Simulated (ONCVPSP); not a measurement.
# Nickel: generating and testing an ONCV potential

Task: generate the file, and judge it by its errors in other configurations, its logarithmic derivatives, its ghosts and its cutoff.

The numbers are computed with ONCVPSP 4.0.1.1 (patched build) (PBE, scalar-relativistic, spin-unpolarised reference atom).

### Step 1. Starting point

The settings as typed:

```
element                 : nickel (Ni, Z = 28)
type                    : optimised norm-conserving Vanderbilt (ONCV)
frozen core             : [Ne] 3s2
valence charge          : 16
reference configuration : 3p6 3d8 4s2
partial waves           : 4s: rc 2.35 bohr, ncon 4, nbas 7, qcut 3.4 1/bohr, 1 projector; 3p: rc 1.00 bohr, ncon 4, nbas 8, qcut 16.1 1/bohr, 2 projectors, debl 3.1 Ha; 3d: rc 1.50 bohr, ncon 3, nbas 7, qcut 11.4 1/bohr, 2 projectors, debl 1.5 Ha
local potential         : polynomial inside 0.65 bohr (lpopt 3, dvloc0 0 Ha)
core correction         : Teter function, fcfact 3.75, rcfact 1.4
```

An earlier all-electron run gives the scale for the radii.

All-electron outer shells of the reference configuration (PBE, scalar-relativistic, ld1.x):

```json
{"shell": "3s", "level (eV)": "-111.06", "outermost node (bohr)": "0.30", "outermost maximum (bohr)": "0.64"}
{"shell": "3p", "level (eV)": "-71.39", "outermost node (bohr)": "0.27", "outermost maximum (bohr)": "0.65"}
{"shell": "3d", "level (eV)": "-8.87", "outermost node (bohr)": "–", "outermost maximum (bohr)": "0.63"}
{"shell": "4s", "level (eV)": "-5.64", "outermost node (bohr)": "0.92", "outermost maximum (bohr)": "2.24"}
{"shell": "4p", "level (eV)": "-1.22", "outermost node (bohr)": "1.00", "outermost maximum (bohr)": "3.17"}
```

### Step 2. The generation run

Ni.dat

```
# ATOM AND REFERENCE CONFIGURATION
# atsym  z   nc   nv     iexc    psfile
  Ni 28.00    4    3        4      upf
#
#   n    l    f
    1    0    2.00
    2    0    2.00
    2    1    6.00
    3    0    2.00
    3    1    6.00
    3    2    8.00
    4    0    2.00
#
# PSEUDOPOTENTIAL AND OPTIMIZATION
# lmax
    2
#
#   l,   rc,      ep,       ncon, nbas, qcut
    0    2.35    0.00    4    7    3.40
    1    1.00    0.00    4    8   16.10
    2    1.50    0.00    3    7   11.40
#
# LOCAL POTENTIAL
# lloc, lpopt,  rc(5),   dvloc0
    4    3    0.65    0.00
#
# VANDERBILT-KLEINMAN-BYLANDER PROJECTORs
# l, nproj, debl
    0    1    0.50
    1    2    3.10
    2    2    1.50
#
# MODEL CORE CHARGE
# icmod, fcfact, rcfact
    3    3.75    1.40
#
# LOG DERIVATIVE ANALYSIS
# epsh1, epsh2, depsh
   -4.00    5.00    0.02
#
# OUTPUT GRID
# rlmax, drl
    6.00    0.01
#
# TEST CONFIGURATIONS
# ncnf
    4
# nvcnf
#   n    l    f
    3
    3    1    6.00
    3    2    8.00
    4    0    1.00
#
    3
    3    1    6.00
    3    2    8.00
    4    0    0.00
#
    3
    3    1    6.00
    3    2    7.00
    4    0    0.00
#
    4
    3    1    6.00
    3    2    8.00
    4    0    1.00
    4    1    1.00
#
```

Started as:

```sh
$ oncvpsp.x < Ni.dat > Ni.out
```

What the program wrote to Ni.out (without the consistency checks and plot data):

```text
ONCVPSP  (Optimized Norm-Conservinng Vanderbilt PSeudopotential)
scalar-relativistic version 4.0.1.1, modified

#   n    l    f        energy (Ha)
    1    0    2.00    -3.0179302E+02
    2    0    2.00    -3.6081658E+01
    2    1    6.00    -3.1041524E+01
    3    0    2.00    -4.0813551E+00
    3    1    6.00    -2.6234603E+00
    3    2    8.00    -3.2611809E-01
    4    0    2.00    -2.0737762E-01

Reference configufation results
  iterations    31
  all-electron total energy (Ha)   -1.52053716D+03

Begin loop to  construct optimized pseudo wave functions
and semi-local pseudopoentials for all angular momenta

Calculating optimized projector #   1

 for l=   0

    Fraction of norm inside rc  0.393944
    Optimizing pswf for qcut=   3.39 a_B^-1,  ecut=   5.76 Ha
    Residual kinetic energy error=  2.56D-04 Ha

    Energy error per electron        Cutoff
         Ha          eV             Ha
         0.01000     0.27211        2.94
         0.00100     0.02721        4.78
         0.00010     0.00272        9.53
         0.00001     0.00027       20.56

   Wellstate for l =  1  n =  4
     eigenvalue =   0.4765
     asymptotic potential =   0.9765
     half-point radius =  2.4880

Calculating optimized projector #   1

 for l=   1

    Fraction of norm inside rc  0.788064
    Optimizing pswf for qcut=  16.09 a_B^-1,  ecut= 129.49 Ha
    Residual kinetic energy error=  1.93D-08 Ha

    Energy error per electron        Cutoff
         Ha          eV             Ha
         0.01000     0.27211       30.95
         0.00100     0.02721       41.74
         0.00010     0.00272       78.42
         0.00001     0.00027       94.34

Calculating optimized projector #   2

 for l=   1

    Fraction of norm inside rc  0.055944
    Optimizing pswf for qcut=  16.09 a_B^-1,  ecut= 129.49 Ha
    Residual kinetic energy error=  2.88D-09 Ha

    Energy error per electron        Cutoff
         Ha          eV             Ha
         0.01000     0.27211       25.26
         0.00100     0.02721       34.22
         0.00010     0.00272       66.85
         0.00001     0.00027       88.46

   Wellstate for l =  2  n =  4
     eigenvalue =   1.1739
     asymptotic potential =   1.6739
     half-point radius =  2.6356

Calculating optimized projector #   1

 for l=   2

    Fraction of norm inside rc  0.835863
    Optimizing pswf for qcut=  11.41 a_B^-1,  ecut=  65.10 Ha
    Residual kinetic energy error=  5.22D-07 Ha

    Energy error per electron        Cutoff
         Ha          eV             Ha
         0.01000     0.27211       40.57
         0.00100     0.02721       47.99
         0.00010     0.00272       54.03
         0.00001     0.00027       58.69

Calculating optimized projector #   2

 for l=   2

    Fraction of norm inside rc  0.149305
    Optimizing pswf for qcut=  11.41 a_B^-1,  ecut=  65.10 Ha
    Residual kinetic energy error=  6.80D-07 Ha

    Energy error per electron        Cutoff
         Ha          eV             Ha
         0.01000     0.27211       39.84
         0.00100     0.02721       48.23
         0.00010     0.00272       54.88
         0.00001     0.00027       59.83

Construct Vanderbilt / Kleinmman-Bylander projectors

B matrix Hermiticity error, ll=   1
   1   2    4.5114E-04

  Orthonormal projector coefficients  1.0997E+01  2.1473E+00

B matrix Hermiticity error, ll=   2
   1   2    1.9908E-04

  Orthonormal projector coefficients -4.5642E+00 -3.6463E+00

Model core correction analysis
  based on d2Exc/dn_idn_j

d2excae - all-electron derivatives

   -3.883720D-02   -2.894607D-02   -2.235711D-03
   -2.894630D-02   -2.657990D-02   -6.554948D-03
   -2.235406D-03   -6.553522D-03   -3.205955D-02

d2excps - pseudofunction derivatives with no core correction

   -4.578973D-02   -3.330845D-02   -1.864821D-03
   -3.330876D-02   -3.018019D-02   -6.602701D-03
   -1.864493D-03   -6.601206D-03   -3.213062D-02

rms 2nd derivative error    3.327428E-03

rmatch, rhocmatch    0.4037   42.7078

Teter function model core charge with specified parameters

d2excps - pseudofunction derivatives with core correction

   -4.146274D-02   -3.220578D-02   -1.852360D-03
   -3.220597D-02   -2.991550D-02   -6.602362D-03
   -1.852030D-03   -6.600867D-03   -3.213062D-02

rms 2nd derivative error    2.096939E-03

Pseudoatom total energy -123.698683

Diagnostic tests using Vanderbilt-Kleinman-Bylander pseudopotentials
  1 or more projectors used as specified by nproj input data

   l    rcore       rmatch      e in        delta e   norm test  slope test

   0   2.3573929   2.4289685  -0.2073776  -0.0000007   0.9999998   1.0000105

   1   1.0021223   1.0325489  -2.6234603  -0.0000190   1.0001904   1.0002277
   1   1.0021223   1.0325489   0.4765397   0.0000464   1.0004465   1.0004465

   2   1.5051626   1.5508626  -0.3261181  -0.0000055   1.0001126   1.0001189
   2   1.5051626   1.5508626   1.1738819  -0.0000084   1.0002420   1.0002420

 Testing for bound ghosts
   n   l    E NL Schr. Eq   E Basis Diag.   E Cutoff

       0                      -10.648439     22.51  WARNING - GHOST(-)
   1   0       -0.207378       -0.204161     22.51

   2   1       -2.623479       -2.623039    301.63

   3   2       -0.326124       -0.324609    114.12

 Testing for highly-localized positive-energy ghosts
       l    <radius>/rc     E Basis Diag.   E Cutoff

Test configuration 0

   n   l     f        eae           eps        diff
   1   0  2.0000 -301.79302479
   2   0  2.0000  -36.08165790
   2   1  6.0000  -31.04152425
   3   0  2.0000   -4.08135507
   3   1  6.0000   -2.62346029   -2.62347932   -1.90D-05
   3   2  8.0000   -0.32611809   -0.32612361   -5.52D-06
   4   0  2.0000   -0.20737762   -0.20737828   -6.59D-07

    Total energies and differences
      AE_ref= -1.52053716D+03  AE_tst= -1.52053716D+03  dif=  0.00D+00
      PS_ref= -1.23698683D+02  PS_tst= -1.23698683D+02  dif=  1.52D-12
      PSP excitation error= -1.52D-12

Test configuration 1

   n   l     f        eae           eps        diff
   1   0  2.0000 -302.12970706
   2   0  2.0000  -36.41105929
   2   1  6.0000  -31.37153017
   3   0  2.0000   -4.41610021
   3   1  6.0000   -2.95872329   -2.95594077    2.78D-03
   3   2  8.0000   -0.65871516   -0.65779210    9.23D-04
   4   0  1.0000   -0.48450941   -0.48467398   -1.65D-04

    Total energies and differences
      AE_ref= -1.52053716D+03  AE_tst= -1.52019455D+03  dif=  3.43D-01
      PS_ref= -1.23698683D+02  PS_tst= -1.23355989D+02  dif=  3.43D-01
      PSP excitation error= -8.32D-05

Test configuration 2

   n   l     f        eae           eps        diff
   1   0  2.0000 -302.52322818
   2   0  2.0000  -36.79354193
   2   1  6.0000  -31.75492161
   3   0  2.0000   -4.80484065
   3   1  6.0000   -3.34774717   -3.34172097    6.03D-03
   3   2  8.0000   -1.04241554   -1.04094832    1.47D-03

    Total energies and differences
      AE_ref= -1.52053716D+03  AE_tst= -1.51955692D+03  dif=  9.80D-01
      PS_ref= -1.23698683D+02  PS_tst= -1.22717757D+02  dif=  9.81D-01
      PSP excitation error= -6.84D-04

Test configuration 3

   n   l     f        eae           eps        diff
   1   0  2.0000 -303.27509033
   2   0  2.0000  -37.56643301
   2   1  6.0000  -32.52586860
   3   0  2.0000   -5.53382286
   3   1  6.0000   -4.06840434   -4.06192108    6.48D-03
   3   2  7.0000   -1.72953876   -1.72190129    7.64D-03

    Total energies and differences
      AE_ref= -1.52053716D+03  AE_tst= -1.51818005D+03  dif=  2.36D+00
      PS_ref= -1.23698683D+02  PS_tst= -1.21344788D+02  dif=  2.35D+00
      PSP excitation error=  3.22D-03

Test configuration 4

   n   l     f        eae           eps        diff
   1   0  2.0000 -301.86620014
   2   0  2.0000  -36.15087028
   2   1  6.0000  -31.11097911
   3   0  2.0000   -4.15428891
   3   1  6.0000   -2.69660547   -2.69378588    2.82D-03
   3   2  8.0000   -0.39729886   -0.39637827    9.21D-04
   4   0  1.0000   -0.25293995   -0.25325497   -3.15D-04
   4   1  1.0000   -0.07773004   -0.07768763    4.24D-05

    Total energies and differences
      AE_ref= -1.52053716D+03  AE_tst= -1.52036827D+03  dif=  1.69D-01
      PS_ref= -1.23698683D+02  PS_tst= -1.23529607D+02  dif=  1.69D-01
      PSP excitation error= -1.80D-04
```

Wall time 3 s (1 thread of Intel Xeon 6975P-C, shared host).

All-electron and pseudo partial waves u(r) = r·R(r), from the program's wave files:

| r (bohr) | 3d AE | 3d PS |
| --- | --- | --- |
| 0.118 | 0.1346 | 0.0208 |
| 0.235 | 0.4614 | 0.1450 |
| 0.353 | 0.7470 | 0.4004 |
| 0.470 | 0.9139 | 0.7130 |
| 0.588 | 0.9780 | 0.9744 |
| 0.705 | 0.9716 | 1.0996 |
| 0.822 | 0.9259 | 1.0846 |
| 0.940 | 0.8609 | 0.9800 |
| 1.058 | 0.7890 | 0.8509 |
| 1.175 | 0.7176 | 0.7393 |
| 1.292 | 0.6495 | 0.6537 |
| 1.410 | 0.5857 | 0.5858 |
| 1.528 | 0.5274 | 0.5273 |
| 1.645 | 0.4750 | 0.4750 |
| 1.763 | 0.4275 | 0.4274 |
| 1.880 | 0.3851 | 0.3851 |
| 1.998 | 0.3469 | 0.3468 |
| 2.115 | 0.3128 | 0.3128 |
| 2.232 | 0.2823 | 0.2822 |
| 2.350 | 0.2546 | 0.2546 |
| 2.468 | 0.2298 | 0.2297 |
| 2.585 | 0.2076 | 0.2076 |
| 2.702 | 0.1876 | 0.1876 |
| 2.820 | 0.1695 | 0.1694 |
| 2.938 | 0.1531 | 0.1531 |
| 3.055 | 0.1385 | 0.1385 |

Densities times 4π (e/bohr³); a dash where the program caps the true core:

| r (bohr) | pseudo valence | true core | model core |
| --- | --- | --- | --- |
| 0.118 | 5.011 | – | 139.4 |
| 0.353 | 35.85 | 87.71 | 44.28 |
| 0.588 | 46.45 | 10.98 | 3.137 |
| 0.822 | 24.8 | 3.819 | 0.002524 |
| 1.058 | 8.732 | 1.02 | 0.000565 |
| 1.292 | 3.234 | 0.2458 | 0.0001039 |
| 1.528 | 1.45 | 0.05611 | 1.593e-05 |
| 1.763 | 0.7698 | 0.01272 | 0 |
| 1.998 | 0.4638 | 0.002885 | 0 |
| 2.232 | 0.3017 | 0.0006611 | 0 |
| 2.468 | 0.2038 | 0.0001506 | 0 |
| 2.702 | 0.1411 | 3.491e-05 | 0 |
| 2.938 | 0.09835 | 8.076e-06 | 0 |

### Step 3. Transferability, from the output's test configurations

Energies count from the reference configuration 3p6 3d8 4s2; the error is all-electron less pseudo.

| valence configuration | charge | ΔE all-electron (eV) | error AE − PS (meV) |
| --- | --- | --- | --- |
| 3p6 3d8 4s1 | +1 | 9.323 | -2.3 |
| 3p6 3d8 4s0 | +2 | 26.674 | -19 |
| 3p6 3d7 4s0 | +3 | 64.140 | +88 |
| 3p6 3d8 4s1 4p1 | 0 | 4.596 | -4.9 |

### Step 4. Does it scatter like the atom?

Taken from the files of the generation run. The phase is arctan(r·R′/R) of the radial function R, unwrapped, with energies in Ha. A pole is an energy at which the radial function vanishes at the test radius. The pseudo phase is shifted by a multiple of π to meet the all-electron one at the reference energy. Levels narrower than the energy grid can be missing from the poles. The last column is the largest difference on the grid between −0.5 and +0.5 Ha.

| channel | radius (bohr) | reference (Ha) | poles AE | poles PS | window around the reference with phases within 0.05 rad (Ha) | largest difference near zero (rad) |
| --- | --- | --- | --- | --- | --- | --- |
| s | 2.39 | -0.21 | 0.90 | 0.80, 2.83 | below 1.1 | 0.007 |
| p | 1.01 | -2.62 | -0.18 | -0.18 | the whole range | 0.000 |
| d | 1.52 | -0.33 | 0.15 | 0.15 | the whole range | 0.000 |

Phases (rad) along the scan:

| E (Ha) | s AE | s PS | d AE | d PS |
| --- | --- | --- | --- | --- |
| -3.98 | 1.391 | 1.382 | 1.272 | 1.272 |
| -3.50 | 1.367 | 1.365 | 1.244 | 1.244 |
| -3.02 | 1.343 | 1.342 | 1.209 | 1.209 |
| -2.54 | 1.311 | 1.309 | 1.159 | 1.159 |
| -2.06 | 1.262 | 1.260 | 1.081 | 1.081 |
| -1.58 | 1.178 | 1.174 | 0.937 | 0.937 |
| -1.10 | 0.989 | 0.983 | 0.573 | 0.573 |
| -0.62 | 0.318 | 0.310 | -0.556 | -0.556 |
| -0.14 | -0.994 | -0.994 | -1.376 | -1.376 |
| 0.34 | -1.397 | -1.405 | -1.656 | -1.656 |
| 0.82 | -1.551 | -1.576 | -1.830 | -1.830 |
| 1.30 | -1.656 | -1.749 | -2.008 | -2.008 |
| 1.78 | -1.772 | -2.905 | -2.273 | -2.273 |
| 2.26 | -2.004 | -4.531 | -2.763 | -2.764 |
| 2.74 | -2.980 | -4.694 | -3.485 | -3.486 |
| 3.22 | -4.202 | -4.789 | -3.998 | -3.999 |
| 3.70 | -4.471 | -4.905 | -4.259 | -4.260 |
| 4.18 | -4.574 | -5.192 | -4.403 | -4.403 |
| 4.66 | -4.632 | -6.695 | -4.493 | -4.493 |

### Step 5. Convergence and ghost test

From the same output: the cutoffs (Ha) at which the residual kinetic energy of the hardest occupied pseudo-wave falls to 1 and 0.1 mHa per electron are 48 Ha and 78 Ha.

The program's own ghost test: GHOST(-) flagged for s at -289.8 eV; no localised positive-energy state flagged.

Cutoff (Ha) at which the first wave of each channel reaches a given error (Ha per electron):

| error | s | p | d |
| --- | --- | --- | --- |
| 1.0e-02 | 2.9 | 30.9 | 40.6 |
| 3.2e-03 | 3.9 | 35.2 | 44.5 |
| 1.0e-03 | 4.8 | 41.7 | 48.0 |
| 3.2e-04 | 5.7 | 67.5 | 51.2 |
| 1.0e-04 | 9.5 | 78.4 | 54.0 |
| 3.2e-05 | 18.0 | 87.0 | 56.5 |
| 1.0e-05 | 20.6 | 94.3 | 58.7 |

### Step 6. Outcome

```
                                                quantity                     value
  cutoffs for 1 and 0.1 mHa per electron, occupied waves           48 Ha and 78 Ha
                                            bound ghosts           s at -289.76 eV
                                          GHOST(+) flags        none at low energy
                            largest test error (AE − PS)  +88 meV, for 3p6 3d7 4s0
largest phase difference near zero energy, channels read                 0.007 rad
 rms error of d²Exc/dn², without and with the model core         3.33 and 2.10 mHa
```

What this shows: A bound ghost (s) makes it unfit for use: electrons can fall into a state that the atom doesn't have. The worst unpolarised test, 3p6 3d7 4s0, is off by 88 meV on 64.1 eV; by total energies transferability rates as fair. That test lies far up in energy; among those under 40 eV, nearer to bonding, the largest error is 19 meV. It counts as hard, with 48 Ha needed at the looser tolerance. Near zero energy the phases of the channels with partial waves agree within 0.007 rad. All of this concerns the isolated atom, not yet a solid.
